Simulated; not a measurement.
# Ga45Sc3N48: the cost of one run

Program: an electronic-structure code, PAW, plane waves. These are calculated values, not measurements.

## 1. The system as built

96 atoms (45 Ga, 3 Sc, 48 N); a = 9.640 Å, b = 11.131 Å, c = 10.283 Å, α = 90.00°, β = 90.00°, γ = 90.00°. All atoms were shaken off their sites by about 0.02 Å along each axis.

Plan of the steps: (2) PBEsol cell relaxation at the single k point (½, ½, ½), on 1 × NVIDIA GB300 Max-Q with 8 threads of Arm Neoverse-V2; (3) HSE06 single point at the Γ point alone, on 1 × NVIDIA GB300 Max-Q with 8 threads of Arm Neoverse-V2.

## 2. PBEsol relaxation of the cell and the positions

Contents of in.yaml:

```yaml
crystal:
  lattice:
    - [9.639830, 0.000000, 0.000000]
    - [0.000000, 11.131116, 0.000000]
    - [0.000000, 0.000000, 10.283349]
  atoms:
    - { symbol: Ga, position: [0.172937, 0.083877, 0.245157] }
    - { symbol: Ga, position: [0.165769, 0.081388, 0.749609] }
    - { symbol: Ga, position: [0.999780, 0.336083, 0.249820] }
    - { symbol: Ga, position: [0.000323, 0.335546, 0.747090] }
    - { symbol: Ga, position: [0.500017, 0.086690, 0.245631] }
    - { symbol: Ga, position: [0.501779, 0.082462, 0.750402] }
    - { symbol: Ga, position: [0.334695, 0.334135, 0.747833] }
    - { symbol: Ga, position: [0.167418, 0.582436, 0.250945] }
    - { symbol: Ga, position: [0.169853, 0.580845, 0.744894] }
    - { symbol: Ga, position: [0.002943, 0.830227, 0.248879] }
    - { symbol: Ga, position: [0.997761, 0.833403, 0.750230] }
    - { symbol: Ga, position: [0.833504, 0.081588, 0.246866] }
    - { symbol: Ga, position: [0.829236, 0.082929, 0.749513] }
    - { symbol: Ga, position: [0.664024, 0.335744, 0.249074] }
    - { symbol: Ga, position: [0.666078, 0.329420, 0.749979] }
    - { symbol: Ga, position: [0.498670, 0.581736, 0.250558] }
    - { symbol: Ga, position: [0.496819, 0.581844, 0.748816] }
    - { symbol: Ga, position: [0.331776, 0.831352, 0.250765] }
    - { symbol: Ga, position: [0.331096, 0.834204, 0.745087] }
    - { symbol: Ga, position: [0.835310, 0.580128, 0.246595] }
    - { symbol: Ga, position: [0.833133, 0.581118, 0.746298] }
    - { symbol: Ga, position: [0.664582, 0.836881, 0.249633] }
    - { symbol: Ga, position: [0.667143, 0.833186, 0.748573] }
    - { symbol: Ga, position: [0.000936, 0.163226, 0.497373] }
    - { symbol: Ga, position: [0.000892, 0.164737, 0.999754] }
    - { symbol: Ga, position: [0.333825, 0.166399, 0.497598] }
    - { symbol: Ga, position: [0.332001, 0.166337, 0.999809] }
    - { symbol: Ga, position: [0.168631, 0.416485, 0.497758] }
    - { symbol: Ga, position: [0.169654, 0.412905, 0.996400] }
    - { symbol: Ga, position: [0.999624, 0.666535, 0.497045] }
    - { symbol: Ga, position: [0.001299, 0.666074, 0.996308] }
    - { symbol: Ga, position: [0.664887, 0.166955, 0.495094] }
    - { symbol: Ga, position: [0.667460, 0.167157, 0.000141] }
    - { symbol: Ga, position: [0.498906, 0.418099, 0.494937] }
    - { symbol: Ga, position: [0.501934, 0.415672, 0.995961] }
    - { symbol: Ga, position: [0.331757, 0.666919, 0.002199] }
    - { symbol: Ga, position: [0.162588, 0.915284, 0.995195] }
    - { symbol: Ga, position: [0.833143, 0.419556, 0.499104] }
    - { symbol: Ga, position: [0.835287, 0.415318, 0.998660] }
    - { symbol: Ga, position: [0.663740, 0.667906, 0.498342] }
    - { symbol: Ga, position: [0.672117, 0.668568, 0.996179] }
    - { symbol: Ga, position: [0.498494, 0.916751, 0.496690] }
    - { symbol: Ga, position: [0.499522, 0.916042, 0.000748] }
    - { symbol: Ga, position: [0.831256, 0.916582, 0.495050] }
    - { symbol: Ga, position: [0.831759, 0.916603, 0.997943] }
    - { symbol: Sc, position: [0.329181, 0.334412, 0.245881] }
    - { symbol: Sc, position: [0.331651, 0.665382, 0.500014] }
    - { symbol: Sc, position: [0.168987, 0.917749, 0.501589] }
    - { symbol: N, position: [0.000585, 0.164368, 0.193148] }
    - { symbol: N, position: [0.002345, 0.166920, 0.690771] }
    - { symbol: N, position: [0.334237, 0.164727, 0.191940] }
    - { symbol: N, position: [0.333102, 0.165940, 0.687482] }
    - { symbol: N, position: [0.168686, 0.415184, 0.190087] }
    - { symbol: N, position: [0.167172, 0.414479, 0.689438] }
    - { symbol: N, position: [0.998843, 0.666953, 0.189756] }
    - { symbol: N, position: [0.996315, 0.664944, 0.691466] }
    - { symbol: N, position: [0.670640, 0.169014, 0.191390] }
    - { symbol: N, position: [0.667532, 0.163910, 0.693102] }
    - { symbol: N, position: [0.498664, 0.415851, 0.186710] }
    - { symbol: N, position: [0.503074, 0.414443, 0.688654] }
    - { symbol: N, position: [0.331315, 0.665164, 0.192423] }
    - { symbol: N, position: [0.335377, 0.668959, 0.691629] }
    - { symbol: N, position: [0.167004, 0.917348, 0.194069] }
    - { symbol: N, position: [0.164786, 0.914387, 0.691356] }
    - { symbol: N, position: [0.833452, 0.416206, 0.189492] }
    - { symbol: N, position: [0.835322, 0.419154, 0.689825] }
    - { symbol: N, position: [0.667961, 0.662344, 0.191072] }
    - { symbol: N, position: [0.667306, 0.669382, 0.689641] }
    - { symbol: N, position: [0.499287, 0.916902, 0.190391] }
    - { symbol: N, position: [0.500945, 0.916266, 0.690253] }
    - { symbol: N, position: [0.832944, 0.915746, 0.189322] }
    - { symbol: N, position: [0.833655, 0.918457, 0.687769] }
    - { symbol: N, position: [0.168192, 0.081608, 0.440535] }
    - { symbol: N, position: [0.165941, 0.081326, 0.941509] }
    - { symbol: N, position: [0.999418, 0.332430, 0.434812] }
    - { symbol: N, position: [0.996651, 0.334134, 0.941046] }
    - { symbol: N, position: [0.499282, 0.086733, 0.438960] }
    - { symbol: N, position: [0.497806, 0.081208, 0.938936] }
    - { symbol: N, position: [0.331274, 0.329766, 0.438013] }
    - { symbol: N, position: [0.330897, 0.333328, 0.942049] }
    - { symbol: N, position: [0.168731, 0.582057, 0.437192] }
    - { symbol: N, position: [0.166261, 0.585327, 0.940574] }
    - { symbol: N, position: [0.000552, 0.833282, 0.439917] }
    - { symbol: N, position: [0.997759, 0.832073, 0.938284] }
    - { symbol: N, position: [0.832195, 0.083716, 0.438638] }
    - { symbol: N, position: [0.832711, 0.081276, 0.939782] }
    - { symbol: N, position: [0.668636, 0.332478, 0.440063] }
    - { symbol: N, position: [0.670369, 0.335827, 0.941966] }
    - { symbol: N, position: [0.499450, 0.581046, 0.439256] }
    - { symbol: N, position: [0.494379, 0.584455, 0.941645] }
    - { symbol: N, position: [0.334675, 0.834193, 0.439987] }
    - { symbol: N, position: [0.333150, 0.834058, 0.937563] }
    - { symbol: N, position: [0.833459, 0.585936, 0.438475] }
    - { symbol: N, position: [0.837294, 0.583313, 0.939417] }
    - { symbol: N, position: [0.664519, 0.833082, 0.441926] }
    - { symbol: N, position: [0.668039, 0.837069, 0.939782] }
kpoints:
  mp_grid: { grid: [1, 1, 1], shift: [0.5, 0.5, 0.5] }
hamiltonian:
  xc: pbesol
scf:
  occupations: { method: fermi_dirac, width: 0.01 }
relax:
  f_tol: 0.03
  max_steps: 80
  escape_saddle: false
  adjacent_minimum: "off"
  cell: { fix: [alpha, beta, gamma] }
output:
  forces: true
  eigenvalues: true
  populations: true
```

The run is started by

```console
$ dft run in.yaml --threads 8 --pin off --max-ram 76000MiB --runs-dir r --events-out ev --progress --plain --backend cuda --devices 0,
```

**Question.** How long does this run take on 1 × NVIDIA GB300 Max-Q with 8 threads of Arm Neoverse-V2, shared host, and how much memory does it need?

About 12 s, with a peak of 2.2 GiB on the host.
